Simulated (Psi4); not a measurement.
**MP2/def2-SVP run of GeSiH5Cl (SMILES [SiH3][GeH2][Cl])**

Aim: the vertical singlet–triplet gap of GeSiH5Cl at MP2/def2-SVP, from 2 runs. 

The calculation is run with Psi4 1.11.

4 further runs of the same task are left out: 3 that didn't finish, 1 set aside as unsound or not needed. Runs told in other sessions of the task aren't counted.

### 1 Starting point

GeSiH5Cl: 8 atoms, total charge 0, spin state singlet. As SMILES, `[SiH3][GeH2][Cl]`. Geometry: relaxed at PBE0-D4/def2-TZVP.

Bond lengths: Si1–Ge2 2.380 Å, Ge2–Cl3 2.169 Å, Si1–H4 1.487 Å, Si1–H5 1.484 Å, Si1–H6 1.484 Å, Ge2–H7 1.537 Å, Ge2–H8 1.537 Å. Some angles: Si1–Ge2–Cl3 106.5°, Si1–Ge2–H7 114.0°, Si1–Ge2–H8 114.0°, Cl3–Ge2–H7 106.1°, Cl3–Ge2–H8 106.1°, Ge2–Si1–H4 109.5°, Ge2–Si1–H5 108.9°, Ge2–Si1–H6 108.9°, H7–Ge2–H8 109.6°, H4–Si1–H5 109.7°.

### 2 A single-point energy at MP2/def2-SVP

job.json reads:

```json
{
  "schema_name": "qcschema_input",
  "schema_version": 1,
  "molecule": {
    "schema_name": "qcschema_molecule",
    "schema_version": 2,
    "symbols": ["Si", "Ge", "Cl", "H", "H", "H", "H", "H"],
    "geometry": [-1.63196748, 1.56337042, -0.57164215, 1.3951848, -1.66673844, 0.22374357, 3.70972136, -0.34714269, 3.33763428, -3.29738311, 0.78650401, -2.6972061, -0.28308097, 3.9281737, -1.24514054, -3.1719053, 1.95700037, 1.73892598, 3.21839256, -2.1452171, -1.9864801, 0.23545988, -4.18366467, 1.09452937],
    "molecular_charge": 0,
    "molecular_multiplicity": 1,
    "fix_symmetry": "c1"
  },
  "driver": "energy",
  "model": {
    "method": "mp2",
    "basis": "def2-SVP"
  },
  "keywords": {
    "puream": true,
    "e_convergence": 1e-09,
    "d_convergence": 1e-08,
    "scf_type": "pk",
    "num_frozen_docc": 19,
    "mp2_type": "conv"
  }
}
```

Run with:

```sh
$ psi4 --qcschema job.json -n 1 --memory 2200MB
```

stdout:

```text
Psi4 1.11 release

   => Loading Basis Set <=

    Name: DEF2-SVP
    Role: ORBITAL
    Keyword: BASIS

         ---------------------------------------------------------
                                   SCF
                              RHF Reference
                        1 Threads,   2098 MiB Core
         ---------------------------------------------------------

  ==> Geometry <==

    Molecular point group: c1
    Full point group: C1

    Geometry (in Bohr), charge = 0, multiplicity = 1:

       Center              X                  Y                   Z               Mass
    ------------   -----------------  -----------------  -----------------  -----------------
         SI          -2.927730412298     2.206490648718    -1.375978685325    27.976926534650
         GE           0.099421867702    -1.023618211282    -0.580592965325    73.921177761000
         CL           2.413958427702     0.295977538718     2.533297744675    34.968852682000
         H           -4.593146042298     1.429624238718    -3.501542635325     1.007825032230
         H           -1.578843902298     4.571293928718    -2.049477075325     1.007825032230
         H           -4.467668232298     2.600120598718     0.934589444675     1.007825032230
         H            1.922629627702    -1.502096871282    -2.790816635325     1.007825032230
         H           -1.060303052298    -3.540544441282     0.290192834675     1.007825032230

  Running in c1 symmetry.

  Rotational constants: A =      0.21511  B =      0.07301  C =      0.05677 [cm^-1]
  Rotational constants: A =   6448.78988  B =   2188.92761  C =   1702.07100 [MHz]
  Nuclear repulsion =  338.365643360099853

  Charge       = 0
  Multiplicity = 1
  Electrons    = 68
  Nalpha       = 34
  Nbeta        = 34

  ==> Algorithm <==

  SCF Algorithm Type is PK.
  DIIS enabled.
  MOM disabled.
  Fractional occupation disabled.
  Guess Type is SAD.
  Energy threshold   = 1.00e-09
  Density threshold  = 1.00e-08
  Integral threshold = 1.00e-12

  ==> Primary Basis <==

  Basis Set: DEF2-SVP
    Blend: DEF2-SVP
    Number of shells: 43
    Number of basis functions: 93
    Number of Cartesian functions: 98
    Spherical Harmonics?: true
    Max angular momentum: 2

  ==> Integral Setup <==

  Using in-core PK algorithm.
   Calculation information:
      Number of atoms:                   8
      Number of AO shells:              43
      Number of primitives:             91
      Number of atomic orbitals:        98
      Number of basis functions:        93

      Integral cutoff                 1.00e-12
      Number of threads:                 1

  Performing in-core PK
  Using 19110012 doubles for integral storage.
  We computed 378655 shell quartets total.
  Whereas there are 447931 unique shell quartets.

  ==> DiskJK: Disk-Based J/K Matrices <==

    J tasked:                  Yes
    K tasked:                  Yes
    wK tasked:                  No
    Memory [MiB]:             1573
    Schwarz Cutoff:          1E-12

  Minimum eigenvalue in the overlap matrix is 5.1052240700E-03.
  Reciprocal condition number of the overlap matrix is 1.1648481231E-03.
    Using symmetric orthogonalization.

  ==> Pre-Iterations <==

  SCF Guess: Superposition of Atomic Densities via on-the-fly atomic UHF (no occupation information).

   -------------------------
    Irrep   Nso     Nmo
   -------------------------
     A         93      93
   -------------------------
    Total      93      93
   -------------------------

  ==> Iterations <==

                        Total Energy        Delta E     RMS |[F,P]|

   @RHF iter SAD: -2821.88232819334189   -2.82188e+03   0.00000e+00
   @RHF iter   1: -2825.16999056443410   -3.28766e+00   2.23890e-02 DIIS/ADIIS
   @RHF iter   2: -2825.74493313567018   -5.74943e-01   1.84062e-02 DIIS/ADIIS
   @RHF iter   3: -2826.24372865976829   -4.98796e-01   9.82682e-04 DIIS/ADIIS
   @RHF iter   4: -2826.24745536241289   -3.72670e-03   1.61265e-04 DIIS/ADIIS
   @RHF iter   5: -2826.24772282495587   -2.67463e-04   3.56442e-05 DIIS
   @RHF iter   6: -2826.24774044942205   -1.76245e-05   9.69529e-06 DIIS
   @RHF iter   7: -2826.24774167068517   -1.22126e-06   2.62920e-06 DIIS
   @RHF iter   8: -2826.24774176660003   -9.59149e-08   5.98460e-07 DIIS
   @RHF iter   9: -2826.24774177134395   -4.74392e-09   1.29271e-07 DIIS
   @RHF iter  10: -2826.24774177153586   -1.91903e-10   2.58948e-08 DIIS
   @RHF iter  11: -2826.24774177154768   -1.18234e-11   5.12276e-09 DIIS
  Energy and wave function converged.

  ==> Post-Iterations <==

    Orbital Energies [Eh]
    ---------------------

    Doubly Occupied:

       1A   -405.230558     2A   -104.771681     3A    -68.769229
       4A    -52.158341     5A    -46.259965     6A    -46.258952
       7A    -46.258835     8A    -10.534801     9A     -8.009378
      10A     -8.006791    11A     -8.006787    12A     -7.215756
      13A     -6.143192    14A     -5.195824    15A     -5.192126
      16A     -5.192072    17A     -4.253277    18A     -4.252949
      19A     -4.252895    20A     -1.670733    21A     -1.667419
      22A     -1.666640    23A     -1.662619    24A     -1.661864
      25A     -1.068791    26A     -0.767076    27A     -0.687296
      28A     -0.521645    29A     -0.513608    30A     -0.492390
      31A     -0.489485    32A     -0.472511    33A     -0.434482
      34A     -0.399410

    Virtual:

      35A      0.106573    36A      0.133974    37A      0.150795
      38A      0.183866    39A      0.191485    40A      0.203964
      41A      0.216151    42A      0.313005    43A      0.398029
      44A      0.416727    45A      0.436791    46A      0.440514
      47A      0.464181    48A      0.470209    49A      0.499810
      50A      0.509018    51A      0.597373    52A      0.629414
      53A      0.661301    54A      0.694991    55A      0.696351
      56A      0.741061    57A      0.746423    58A      0.752702
      59A      0.807729    60A      0.848278    61A      0.958230
      62A      1.014391    63A      1.067269    64A      1.081129
      65A      1.100287    66A      1.122809    67A      1.135592
      68A      1.178500    69A      1.200517    70A      1.242561
      71A      1.253099    72A      1.274811    73A      1.575324
      74A      1.618279    75A      1.695564    76A      1.755390
      77A      1.756257    78A      1.856767    79A      1.892427
      80A      1.901106    81A      1.982654    82A      1.984935
      83A      1.989365    84A      2.161763    85A      2.187812
      86A      2.253055    87A      2.474605    88A      2.480835
      89A      2.820517    90A      2.845618    91A      2.959250
      92A      2.988697    93A      3.062277

    Final Occupation by Irrep:
              A
    DOCC [    34 ]
    NA   [    34 ]
    NB   [    34 ]

  @RHF Final Energy: -2826.24774177154768

   => Energetics <=

    Nuclear Repulsion Energy =            338.3656433600998525
    One-Electron Energy =               -4608.9480130534102500
    Two-Electron Energy =                1444.3346279217628307
    Total Energy =                      -2826.2477417715472257

Computation Completed

Properties will be evaluated at   0.000000,   0.000000,   0.000000 [a0]

Properties computed using the SCF density matrix

 Multipole Moments:

 ------------------------------------------------------------------------------------
     Multipole            Electronic (a.u.)      Nuclear  (a.u.)        Total (a.u.)
 ------------------------------------------------------------------------------------

 L = 1.  Multiply by 2.5417464519 to convert [e a0] to [Debye]
 Dipole X            :          5.9412957           -6.5467643           -0.6054686
 Dipole Y            :         -6.8642268            6.7251019           -0.1391248
 Dipole Z            :          1.2157013           -1.8936689           -0.6779676
 Magnitude           :                                                    0.9195586

 ------------------------------------------------------------------------------------

	total time  =          3 seconds =       0.05 minutes
 MINTS: Wrapper to libmints.

   Calculation information:
      Number of threads:                 1
      Number of atoms:                   8
      Number of AO shells:              43
      Number of SO shells:              43
      Number of primitives:             91
      Number of atomic orbitals:        98
      Number of basis functions:        93

      Number of irreps:                  1
      Integral cutoff                 1.00e-12
      Number of functions per irrep: [  93 ]

 OEINTS: Overlap, kinetic, potential, dipole, and quadrupole integrals
         stored in file 35.

      Computing two-electron integrals...done
      Computed 7863462 non-zero two-electron integrals.
        Stored in file 33.

  Module OCC Options:
  ----------------------------------------------------------------------------
  ACTIVE                        => (empty)
  BASIS_RELATIVISTIC            => (empty)
  BENCH                         => (empty)
  CACHELEVEL                    => (empty)
  CCL_ENERGY                    => (empty)
  CC_MAXITER                    => (empty)
  CC_TYPE                       => (empty)
  CEPA_OS_SCALE                 => (empty)
  CEPA_SOS_SCALE                => (empty)
  CEPA_SS_SCALE                 => (empty)
  CEPA_TYPE                     => (empty)
  CI_TYPE                       => (empty)
  CUBEPROP_BASIS_FUNCTIONS      => (empty)
  CUBEPROP_FILEPATH             => (empty)
  CUBEPROP_ISOCONTOUR_THRESHOLD => (empty)
  CUBEPROP_ORBITALS             => (empty)
  CUBEPROP_TASKS                => (empty)
  CUBIC_BASIS_TOLERANCE         => (empty)
  CUBIC_BLOCK_MAX_POINTS        => (empty)
  CUBIC_GRID_OVERAGE            => (empty)
  CUBIC_GRID_SPACING            => (empty)
  CUTOFF                        => (empty)
  DDX                           => (empty)
  DEBUG                         => (empty)
  DERTYPE                       => (empty)
  DF_BASIS_CC                   => (empty)
  DIE_IF_NOT_CONVERGED          => (empty)
  DIIS_MAX_VECS                 => (empty)
  DIIS_MIN_VECS                 => (empty)
  DKH_ORDER                     => (empty)
  DOCC                          => (empty)
  DO_DIIS                       => (empty)
  DO_LEVEL_SHIFT                => (empty)
  DO_SCS                        => (empty)
  DO_SOS                        => (empty)
  E3_SCALE                      => (empty)
  EA_POLES                      => (empty)
  EKT_EA                        => (empty)
  EKT_IP                        => (empty)
  EP_EA_POLES                   => (empty)
  EP_IP_POLES                   => (empty)
  EP_MAXITER                    => (empty)
  EXTERNAL_POTENTIAL_SYMMETRY   => (empty)
  E_CONVERGENCE                 => 1e-09           !
  FREEZE_CORE                   => (empty)
  FREEZE_CORE_POLICY            => (empty)
  FROZEN_DOCC                   => (empty)
  FROZEN_UOCC                   => (empty)
  INTEGRAL_PACKAGE              => (empty)
  IP_POLES                      => (empty)
  LEVEL_SHIFT                   => (empty)
  LITERAL_CFOUR                 => (empty)
  LS_THC_BASIS_TOLERANCE        => (empty)
  LS_THC_DF                     => (empty)
  LS_THC_PRUNING_SCHEME         => (empty)
  LS_THC_RADIAL_POINTS          => (empty)
  LS_THC_SPHERICAL_POINTS       => (empty)
  LS_THC_S_EPSILON              => (empty)
  LS_THC_WEIGHTS_TOLERANCE      => (empty)
  MAT_NUM_COLUMN_PRINT          => (empty)
  MAX_MOGRAD_CONVERGENCE        => (empty)
  MAX_RADIAL_MOMENT             => (empty)
  MBIS_D_CONVERGENCE            => (empty)
  MBIS_MAXITER                  => (empty)
  MBIS_PRUNING_SCHEME           => (empty)
  MBIS_RADIAL_POINTS            => (empty)
  MBIS_SPHERICAL_POINTS         => (empty)
  MOGRAD_DAMPING                => (empty)
  MOLDEN_WITH_VIRTUAL           => (empty)
  MO_MAXITER                    => (empty)
  MO_READ                       => (empty)
  MO_STEP_MAX                   => (empty)
  MO_WRITE                      => (empty)
  MP2_OS_SCALE                  => (empty)
  MP2_SOS_SCALE                 => (empty)
  MP2_SOS_SCALE2                => (empty)
  MP2_SS_SCALE                  => (empty)
  MP2_TYPE                      => CONV            !
  MP_TYPE                       => (empty)
  NAT_ORBS                      => (empty)
  NUM_FROZEN_DOCC               => 19              !
  NUM_FROZEN_UOCC               => (empty)
  NUM_GPUS                      => (empty)
  OCC_ORBS_PRINT                => (empty)
  OEPROP                        => (empty)
  OPT_METHOD                    => (empty)
  ORBITAL_OPTIMIZER_PACKAGE     => (empty)
  ORB_OPT                       => FALSE           !
  ORB_RESP_SOLVER               => (empty)
  ORTH_TYPE                     => (empty)
  OS_SCALE                      => (empty)
  PARENT_SYMMETRY               => (empty)
  PCG_BETA_TYPE                 => (empty)
  PCG_CONVERGENCE               => (empty)
  PCG_MAXITER                   => (empty)
  PCM                           => (empty)
  PE                            => (empty)
  PRINT                         => (empty)
  PRINT_NOONS                   => (empty)
  PROPERTIES                    => (empty)
  PROPERTIES_ORIGIN             => (empty)
  PUREAM                        => TRUE            !
  QC_MODULE                     => (empty)
  RAS1                          => (empty)
  RAS2                          => (empty)
  RAS3                          => (empty)
  RAS4                          => (empty)
  RELATIVISTIC                  => (empty)
  RELAXED                       => (empty)
  REMP_A                        => (empty)
  RESTRICTED_DOCC               => (empty)
  RESTRICTED_UOCC               => (empty)
  RMS_MOGRAD_CONVERGENCE        => (empty)
  R_CONVERGENCE                 => (empty)
  SCF_TYPE                      => PK              !
  SCREENING                     => (empty)
  SCS_TYPE                      => (empty)
  SOCC                          => (empty)
  SOS_TYPE                      => (empty)
  SPIN_SCALE_TYPE               => NONE            !
  SS_SCALE                      => (empty)
  SYMMETRIZE                    => (empty)
  TPDM_ABCD_TYPE                => (empty)
  WFN                           => (empty)
  WFN_TYPE                      => OMP2            !
  WRITER_FILE_LABEL             => (empty)
  ZORA_BASIS_TOLERANCE          => (empty)
  ZORA_NR_DEBUG                 => (empty)
  ZORA_PRUNING_SCHEME           => (empty)
  ZORA_RADIAL_POINTS            => (empty)
  ZORA_SPHERICAL_POINTS         => (empty)

 ==============================================================================
 ==============================================================================
 ==============================================================================

                             MP2

 ==============================================================================
 ==============================================================================
 ==============================================================================

	MO spaces per irreps...

	IRREP   FC    OCC   VIR  FV
	==============================
	   A    19    15    59    0
	==============================

	Memory is   2200 MB
	Cost of iabc is     48 MB
	Cost of abcd is     88 MB
	Switching to the incore algorithm for iabc..
	Switching to the incore algorithm for abcd..

	Computing MP2 energy using SCF MOs (Canonical MP2)...
	==============================================================================
	Nuclear Repulsion Energy (a.u.)    :   338.36564336009985
	SCF Energy (a.u.)                  : -2826.24774177154768
	REF Energy (a.u.)                  : -2826.24774177154768
	Alpha-Alpha Contribution (a.u.)    :    -0.05837392424437
	Alpha-Beta Contribution (a.u.)     :    -0.34988987190876
	Beta-Beta Contribution (a.u.)      :    -0.05837392424437
	Scaled_SS Correlation Energy (a.u.):    -0.03891594949625
	Scaled_OS Correlation Energy (a.u.):    -0.41986784629051
	SCS-MP2 Total Energy (a.u.)        : -2826.70652556733421
	SOS-MP2 Total Energy (a.u.)        : -2826.66760961783802
	SCSN-MP2 Total Energy (a.u.)       : -2826.45321798488794
	SCS-MP2-VDW Total Energy (a.u.)    : -2826.75397473183557
	SOS-PI-MP2 Total Energy (a.u.)     : -2826.73758759221982
	MP2 Correlation Energy (a.u.)      :    -0.46663772039750
	MP2 Total Energy (a.u.)            : -2826.71437949194524
	==============================================================================

	total time  =          2 seconds =       0.03 minutes

    Psi4 run time: 0:00:07.52
```

The result, in JSON:

```text
{
 "driver": "energy",
 "model": {
  "method": "mp2",
  "basis": "def2-SVP"
 },
 "success": true,
 "return_result": -2826.7143794919452,
 "properties": {
  "calcinfo_nbasis": 93,
  "calcinfo_nmo": 93,
  "calcinfo_nalpha": 34,
  "calcinfo_nbeta": 34,
  "calcinfo_natom": 8,
  "nuclear_repulsion_energy": 338.36564336009985,
  "return_energy": -2826.7143794919452,
  "scf_one_electron_energy": -4608.94801305341,
  "scf_two_electron_energy": 1444.3346279217628,
  "scf_dipole_moment": [-0.6054686275926926, -0.13912483909908957, -0.6779675651408787],
  "scf_total_energy": -2826.2477417715477,
  "scf_iterations": 11,
  "mp2_same_spin_correlation_energy": -0.11674784848874326,
  "mp2_opposite_spin_correlation_energy": -0.3498898719087601,
  "mp2_singles_energy": 0.0,
  "mp2_doubles_energy": -0.4666377203975033,
  "mp2_correlation_energy": -0.46663772039755713,
  "mp2_total_energy": -2826.7143794919452
 }
}
```

Wall time 9 s (1 thread of Intel Xeon Platinum 8259CL at 2.50GHz (Skylake/Cascade Lake), shared host); peak memory 0.5 GiB.

[end of part 1 of 2]
